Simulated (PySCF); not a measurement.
# 2-chlorobenzaldehyde: runs on many settings

Aim: see how 2-chlorobenzaldehyde (`O=Cc1ccccc1Cl`) answers to the choice of functional, basis, grid and SCF options.

Computed with PySCF 2.14.0, with density-fitted response routines of our own, on a single molecule, in the gas phase or a continuum. Atoms count from 0, in the outputs and in this text.

1 further run of the same task is left out (it didn't finish).

## (1) The molecule as given

14 atoms, charge 0, multiplicity 1; geometry from: GFN2-xTB.

Bonds of the start (Å): O0–C1 1.20, C1–C2 1.47, C2–C3 1.40, C3–C4 1.38, C4–C5 1.39, C5–C6 1.38, C6–C7 1.39, C7–Cl8 1.73, C7–C2 1.40, C1–H9 1.10, C3–H10 1.08, C4–H11 1.08, C5–H12 1.08, C6–H13 1.08.

## (2) NMR shieldings: PBE0/pcSseg-1

What the job is given:

```
{"job": {"kind": "nmr", "xc": "PBE0", "basis": "pcSseg-1"}, "charge": 0, "multiplicity": 1}
O      2.772354    -1.349896     0.734699
C      2.290905    -0.357028     0.252142
C      0.846478    -0.128757     0.089861
C     -0.040336    -1.118450     0.522243
C     -1.404252    -0.958114     0.396734
C     -1.908294     0.204291    -0.168550
C     -1.050780     1.199318    -0.605075
C      0.319698     1.035538    -0.477209
Cl     1.350669     2.302654    -1.034967
H      2.928418     0.468805    -0.109191
H      0.384099    -2.011197     0.957538
H     -2.075695    -1.731502     0.736353
H     -2.974266     0.339536    -0.271706
H     -1.439676     2.104330    -1.045040
```

Method: GIAO PBE0/pcSseg-1 NMR shielding, non-relativistic, gas phase.

Run with:

```sh
$ OMP_NUM_THREADS=1 python probes_run.py task.json out
```

This one command runs all jobs of the session in turn.

Standard output:

```text
coarse grid: 13416 points
cycle   1  E = -804.3657318600  dE =  1.750e+00  |g| = 7.893e-01  |ddm| = 3.972e+00
cycle   2  E = -803.9006978912  dE =  4.650e-01  |g| = 1.706e+00  |ddm| = 3.492e+00
cycle   3  E = -804.4922059156  dE = -5.915e-01  |g| = 1.251e-01  |ddm| = 2.796e+00
cycle   4  E = -804.4952657154  dE = -3.060e-03  |g| = 6.571e-02  |ddm| = 2.146e-01
cycle   5  E = -804.4962454525  dE = -9.797e-04  |g| = 1.615e-02  |ddm| = 9.076e-02
cycle   6  E = -804.4963028497  dE = -5.740e-05  |g| = 4.712e-03  |ddm| = 2.184e-02
cycle   7  E = -804.4963067215  dE = -3.872e-06  |g| = 2.435e-03  |ddm| = 6.247e-03
final grid: 128272 points
cycle   8  E = -804.5590238730  dE = -8.238e-06  |g| = 1.371e-02  |ddm| = 5.009e-02
cycle   9  E = -804.5589210510  dE =  1.028e-04  |g| = 2.639e-02  |ddm| = 4.341e-02
cycle  10  E = -804.5590627912  dE = -1.417e-04  |g| = 2.428e-03  |ddm| = 3.051e-02
cycle  11  E = -804.5590639716  dE = -1.180e-06  |g| = 6.404e-04  |ddm| = 2.800e-03
cycle  12  E = -804.5590640725  dE = -1.009e-07  |g| = 2.004e-04  |ddm| = 8.440e-04
cycle  13  E = -804.5590640828  dE = -1.038e-08  |g| = 4.928e-05  |ddm| = 3.006e-04
cycle  14  E = -804.5590640834  dE = -5.653e-10  |g| = 1.100e-05  |ddm| = 6.627e-05
converged SCF energy = -804.5590640834

GIAO shielding tensors (ppm)
atom      isotropic    diamagn.    paramagn.     s11        s22        s33       span
  0 O     -336.517     398.873    -735.390   -994.202   -420.413    405.063   1399.266
  1 C       -6.933     240.302    -247.235    -96.355    -20.276     95.832    192.187
  2 C       51.158     259.705    -208.547    -32.472     19.338    166.609    199.081
  3 C       50.265     250.489    -200.224    -55.338     21.922    184.211    239.549
  4 C       54.416     253.748    -199.333    -53.036     37.367    178.916    231.951
  5 C       45.977     254.050    -208.073    -65.441     30.008    173.363    238.804
  6 C       50.445     249.900    -199.455    -47.883     43.779    155.440    203.323
  7 C       35.828     252.407    -216.580    -49.939     34.528    122.894    172.833
  8 Cl     758.190    1146.797    -388.607    546.448    759.873    968.250    421.802
  9 H       20.922      27.606      -6.684     16.399     20.433     25.935      9.536
 10 H       23.239      31.871      -8.633     19.078     23.942     26.696      7.618
 11 H       24.057      30.390      -6.333     20.673     24.727     26.772      6.099
 12 H       23.927      29.789      -5.861     20.731     24.058     26.993      6.262
 13 H       24.011      30.463      -6.452     19.858     23.167     29.009      9.151
```

It took 31 s on 1 thread of Intel Xeon Platinum 8488C, shared host; peak memory 0.83 GiB.

Shifts follow as δ = σ(reference) − σ, with reference shieldings (ppm) from runs at the same level and on the same kind of geometry: 1H TMS 31.72, 13C TMS 186.9, 17O H2O 336.1, 35Cl HCl 950. The references are single molecules in the gas phase, so shifts against H2O, NH3, PH3, H3PO4 or CFCl3 are not on the usual liquid scales and can be off by tens of ppm.

| atoms | environment | σ (ppm) | δ (ppm) | δ scaled to CDCl3 |
| --- | --- | --- | --- | --- |
| C1 | aldehyde carbonyl carbon | -6.9 | 193.9 | 187.3 |
| C7 | aromatic carbon bearing chlorine | 35.8 | 151.1 | 145.6 |
| C5 | aromatic CH | 46.0 | 140.9 | 135.7 |
| C3 | aromatic CH | 50.3 | 136.7 | 131.5 |
| C6 | aromatic CH | 50.4 | 136.5 | 131.3 |
| C2 | substituted aromatic carbon | 51.2 | 135.8 | 130.6 |
| C4 | aromatic CH | 54.4 | 132.5 | 127.4 |
| H9 | hydrogen on an aldehyde carbonyl carbon | 20.92 | 10.79 | 10.28 |
| H10 | hydrogen on an aromatic CH | 23.24 | 8.48 | 8.10 |
| H12 | hydrogen on an aromatic CH | 23.93 | 7.79 | 7.45 |
| H13 | hydrogen on an aromatic CH | 24.01 | 7.71 | 7.37 |
| H11 | hydrogen on an aromatic CH | 24.06 | 7.66 | 7.33 |
| O0 | aldehyde oxygen | -336.5 | 672.6 | – |
| Cl8 | chlorine bonded to C | 758 | 192 | – |

The scaled column applies a straight-line fit of computed shieldings to shifts measured in CDCl3, with any fitted terms for Cl, Br or S neighbours (root-mean-square error 0.16 ppm for H, 1.9 ppm for C).

The run also stored atomic charges by several schemes (e):

| atoms | Mulliken | IAO | Hirshfeld | ESP fit |
| --- | --- | --- | --- | --- |
| O0 | -0.36 | -0.39 | -0.22 | -0.43 |
| C1 | 0.41 | 0.25 | 0.11 | 0.31 |
| C2 | -0.27 | -0.08 | -0.03 | 0.25 |
| C3 | 0.02 | -0.11 | -0.03 | -0.25 |
| C4 | -0.05 | -0.15 | -0.04 | -0.08 |
| C5 | -0.06 | -0.12 | -0.03 | -0.21 |
| C6 | 0.05 | -0.16 | -0.06 | 0.04 |
| C7 | -0.16 | 0.00 | 0.03 | -0.26 |
| Cl8 | -0.09 | -0.02 | 0.00 | -0.03 |

Mayer bond orders: O0–C1 1.99, C1–C2 1.04, C2–C3 1.39, C3–C4 1.46, C4–C5 1.40, C5–C6 1.44, C6–C7 1.38, C7–Cl8 1.14, C7–C2 1.24.

Ring of atoms C2, C3, C4, C5, C6, C7: NICS(0) -8.3, NICS(1) -10.7, NICS(1)zz -25.6 ppm (means of both faces).

## (3) Excited states and response: PBE0/def2-SVPD

The job, as its differences from that of step 2:

```diff
@@ -1,2 +1,2 @@
-{"job": {"kind": "nmr", "xc": "PBE0", "basis": "pcSseg-1"}, "charge": 0, "multiplicity": 1}
+{"job": {"kind": "uv", "xc": "PBE0", "basis": "def2-SVPD", "nstates": 6, "ntriplets": 2}, "charge": 0, "multiplicity": 1}
 O      2.772354    -1.349896     0.734699
```

Method: TDDFT PBE0/def2-SVPD, vertical, gas phase, core orbitals frozen in the response.

Standard output:

```text
coarse grid: 13416 points
cycle   1  E = -804.0220847696  dE =  1.666e+00  |g| = 7.555e-01  |ddm| = 1.565e+01
cycle   2  E = -803.5575721049  dE =  4.645e-01  |g| = 1.676e+00  |ddm| = 5.528e+00
cycle   3  E = -804.1435407710  dE = -5.860e-01  |g| = 1.160e-01  |ddm| = 4.098e+00
cycle   4  E = -804.1461444543  dE = -2.604e-03  |g| = 6.484e-02  |ddm| = 6.552e-01
cycle   5  E = -804.1471472942  dE = -1.003e-03  |g| = 1.384e-02  |ddm| = 2.927e-01
cycle   6  E = -804.1471950953  dE = -4.780e-05  |g| = 3.664e-03  |ddm| = 7.669e-02
cycle   7  E = -804.1471975388  dE = -2.444e-06  |g| = 1.855e-03  |ddm| = 1.472e-02
final grid: 128272 points
cycle   8  E = -804.2492214497  dE = -9.373e-06  |g| = 1.209e-02  |ddm| = 2.666e-01
cycle   9  E = -804.2491327318  dE =  8.872e-05  |g| = 2.385e-02  |ddm| = 8.867e-02
cycle  10  E = -804.2492535461  dE = -1.208e-04  |g| = 2.053e-03  |ddm| = 5.202e-02
cycle  11  E = -804.2492544887  dE = -9.426e-07  |g| = 4.669e-04  |ddm| = 7.148e-03
cycle  12  E = -804.2492545476  dE = -5.893e-08  |g| = 1.506e-04  |ddm| = 2.203e-03
cycle  13  E = -804.2492545534  dE = -5.823e-09  |g| = 4.688e-05  |ddm| = 8.868e-04
cycle  14  E = -804.2492545540  dE = -5.598e-10  |g| = 1.071e-05  |ddm| = 2.476e-04
converged SCF energy = -804.2492545540

Static polarisability (au): isotropic 96.999, principal 55.072 114.288 121.637

Singlet excitations
state   eV       nm        f      main configurations
  1   3.5512    349.1   0.00008   H->L 0.95
  2   4.4800    276.8   0.04733   H-1->L 0.88
  3   5.2052    238.2   0.17425   H-2->L 0.83, H-1->L+1 0.09
  4   5.6003    221.4   0.00003   H->L+1 0.99
  5   6.0475    205.0   0.00086   H-3->L 0.94
  6   6.1397    201.9   0.29085   H-1->L+1 0.54, H-2->L+1 0.23, H-2->L 0.09

Triplet excitations (Tamm-Dancoff, eV): 3.0303 3.5046
```

It took 42 s on 1 thread of Intel Xeon Platinum 8488C, shared host; peak memory 0.91 GiB.

The orbitals next to the gap, with their largest atomic shares:

| orbital | eV | atoms |
| --- | --- | --- |
| HOMO−3 | -9.56 | Cl8 72 %, C7 8 % |
| HOMO−2 | -8.11 | C2 20 %, C5 18 %, C6 18 % |
| HOMO−1 | -7.69 | Cl8 24 %, C4 19 %, C7 18 % |
| HOMO | -7.67 | O0 60 %, C1 15 %, C2 8 % |
| LUMO | -2.26 | C1 20 %, O0 19 %, C5 13 % |
| LUMO+1 | -0.97 | C7 19 %, C4 18 %, C6 18 % |
| LUMO+2 | 0.33 | Cl8 49 %, C7 17 %, H12 6 % |

With each of the 6 states as a Gaussian band of 0.4 eV half-width at 1/e, the curve within the window shown has maxima at 239 nm (ε 7,200), 202 nm (ε 12,000) L/(mol cm). Beyond the last state computed it falls off for lack of states. The curve at chosen wavelengths:

nm, ε (L/mol/cm) and a bar:
```
      193       6724 #################
      202      11824 ##############################
      211       8364 #####################
      220       4683 ############
      229       5709 ##############
      238       7169 ##################
      247       6109 ################
      257       3849 ##########
      266       2704 #######
      275       2264 ######
      284       1877 #####
      293       1351 ###
      302        826 ##
      311        436 #
      320        204 #
      329         87 
      338         36 
      347         15 
      356          7 
      366          4 
      375          3 
      384          2 
      393          1 
      402          1 
      411          1 
      420          0
```

Ground-state properties from the same run:

| property | computed |
| --- | --- |
| dipole moment (D) | 3.52 |
| polarisability (Å³) | 14.37 |
| HOMO–LUMO gap (eV) | 5.42 |
| −ε(HOMO) (eV) | 7.67 |

## (4) Spin-spin couplings: LC-wPBE/STO-3G in water

The job, as its differences from that of step 3:

```diff
@@ -1,2 +1,2 @@
-{"job": {"kind": "uv", "xc": "PBE0", "basis": "def2-SVPD", "nstates": 6, "ntriplets": 2}, "charge": 0, "multiplicity": 1}
+{"job": {"kind": "j", "xc": "LC-wPBE", "basis": "STO-3G", "solvent": "water", "scf": {"aux": "def2-universal-jkfit"}}, "charge": 0, "multiplicity": 1}
 O      2.772354    -1.349896     0.734699
```

With the program's defaults for keys left out, this is: LC-wPBE/STO-3G indirect spin-spin coupling, non-relativistic, IEF-PCM water.

Standard output:

```text
final grid: 128272 points
cycle   1  E = -795.2413742497  dE =  2.265e+00  |g| = 7.037e-01  |ddm| = 5.493e+00
cycle   2  E = -795.2605009173  dE = -1.913e-02  |g| = 8.167e-01  |ddm| = 1.843e+00
cycle   3  E = -795.4360393233  dE = -1.755e-01  |g| = 5.699e-02  |ddm| = 8.860e-01
cycle   4  E = -795.4373039029  dE = -1.265e-03  |g| = 2.935e-02  |ddm| = 1.228e-01
cycle   5  E = -795.4376312769  dE = -3.274e-04  |g| = 5.787e-03  |ddm| = 5.195e-02
cycle   6  E = -795.4376509657  dE = -1.969e-05  |g| = 1.768e-03  |ddm| = 1.298e-02
cycle   7  E = -795.4376533360  dE = -2.370e-06  |g| = 5.916e-04  |ddm| = 5.603e-03
cycle   8  E = -795.4376535191  dE = -1.831e-07  |g| = 1.824e-04  |ddm| = 1.323e-03
cycle   9  E = -795.4376535387  dE = -1.962e-08  |g| = 4.993e-05  |ddm| = 4.149e-04
cycle  10  E = -795.4376535414  dE = -2.619e-09  |g| = 1.185e-05  |ddm| = 1.819e-04
cycle  11  E = -795.4376535415  dE = -1.717e-10  |g| = 5.475e-06  |ddm| = 4.428e-05
converged SCF energy = -795.4376535415

Indirect spin-spin couplings (Hz)
  i      j    bonds     total        FC       PSO       DSO        SD
  0 O    9 H    2      2.745    -1.353     3.828     0.270         -
  0 O   10 H    4      0.243     0.421     0.006    -0.183         -
  0 O   12 H    6      0.434     0.264     0.032     0.138         -
  1 C    9 H    1    138.723   137.824    -0.460     1.359         -
  1 C   10 H    3      3.050     3.217    -0.286     0.119         -
  1 C   11 H    4     -1.110    -0.868     0.026    -0.268         -
  1 C   12 H    5      1.110     1.341     0.050    -0.281         -
  1 C   13 H    4     -0.621    -0.410     0.063    -0.274         -
  2 C    9 H    2      9.804     9.931    -0.208     0.082         -
  2 C   10 H    2     -4.938    -3.725    -1.143    -0.069         -
  2 C   11 H    3      6.603     7.034    -0.026    -0.405         -
  2 C   12 H    4     -4.209    -3.907     0.056    -0.358         -
  2 C   13 H    3      5.528     5.963    -0.037    -0.398         -
  3 C    9 H    3      2.724     3.045     0.059    -0.380         -
  3 C   10 H    1    133.500   132.873    -0.549     1.175         -
  3 C   11 H    2     -5.421    -4.017    -1.119    -0.284         -
  3 C   12 H    3      6.849     7.351    -0.028    -0.474         -
  3 C   13 H    4     -3.904    -3.565     0.060    -0.398         -
  4 C   10 H    2     -5.536    -4.153    -1.104    -0.279         -
  4 C   11 H    1    134.325   133.740    -0.457     1.041         -
  4 C   12 H    2     -5.779    -4.391    -1.082    -0.306         -
  4 C   13 H    3      6.439     6.945    -0.038    -0.468         -
  5 C    9 H    5      0.293     0.543     0.007    -0.257         -
  5 C   10 H    3      6.922     7.427    -0.040    -0.465         -
  5 C   11 H    2     -5.460    -4.065    -1.086    -0.309         -
  5 C   12 H    1    133.938   133.406    -0.501     1.033         -
  5 C   13 H    2     -6.190    -4.823    -1.095    -0.272         -
  6 C    9 H    4     -0.781    -0.547     0.004    -0.238         -
  6 C   10 H    4     -4.002    -3.662     0.052    -0.392         -
  6 C   11 H    3      6.464     6.963    -0.030    -0.469         -
  6 C   12 H    2     -5.363    -4.011    -1.088    -0.264         -
  6 C   13 H    1    134.505   133.743    -0.406     1.168         -
  7 C    9 H    3      1.191     1.112    -0.184     0.263         -
  7 C   10 H    3      8.085     8.443     0.012    -0.371         -
  7 C   11 H    4     -4.448    -4.209     0.105    -0.345         -
  7 C   12 H    3      8.555     8.942     0.005    -0.393         -
  7 C   13 H    2     -8.040    -6.941    -1.017    -0.082         -
  9 H   10 H    4     -1.287     0.096     0.268    -1.651         -
  9 H   11 H    5     -0.302     0.763     0.237    -1.302         -
  9 H   12 H    6     -1.193    -0.238     0.210    -1.165         -
  9 H   13 H    5     -0.830     0.106     0.156    -1.092         -
 10 H   11 H    3      5.924     6.449    -0.251    -0.273         -
 10 H   12 H    4     -1.703    -0.185     0.252    -1.770         -
 11 H   12 H    3      5.712     6.311    -0.217    -0.382         -
 11 H   13 H    4     -2.025    -0.522     0.267    -1.770         -
 12 H   13 H    3      6.414     6.870    -0.226    -0.229         -
```

It took 6.9 s on 1 thread of Intel Xeon Platinum 8488C, shared host; peak memory 0.56 GiB.

The run ended normally, but its values are not to be used for the molecule: the state lies near a triplet instability (lowest triplet Hessian root 0.050 Eh), which can inflate the couplings, so they are set aside; the basis STO-3G is minimal. Its HOMO lies at -7.59 eV, against -7.64 eV in step 2 (PBE0/pcSseg-1), a different level, so the two don't compare directly.

[end of part 1 of 2]
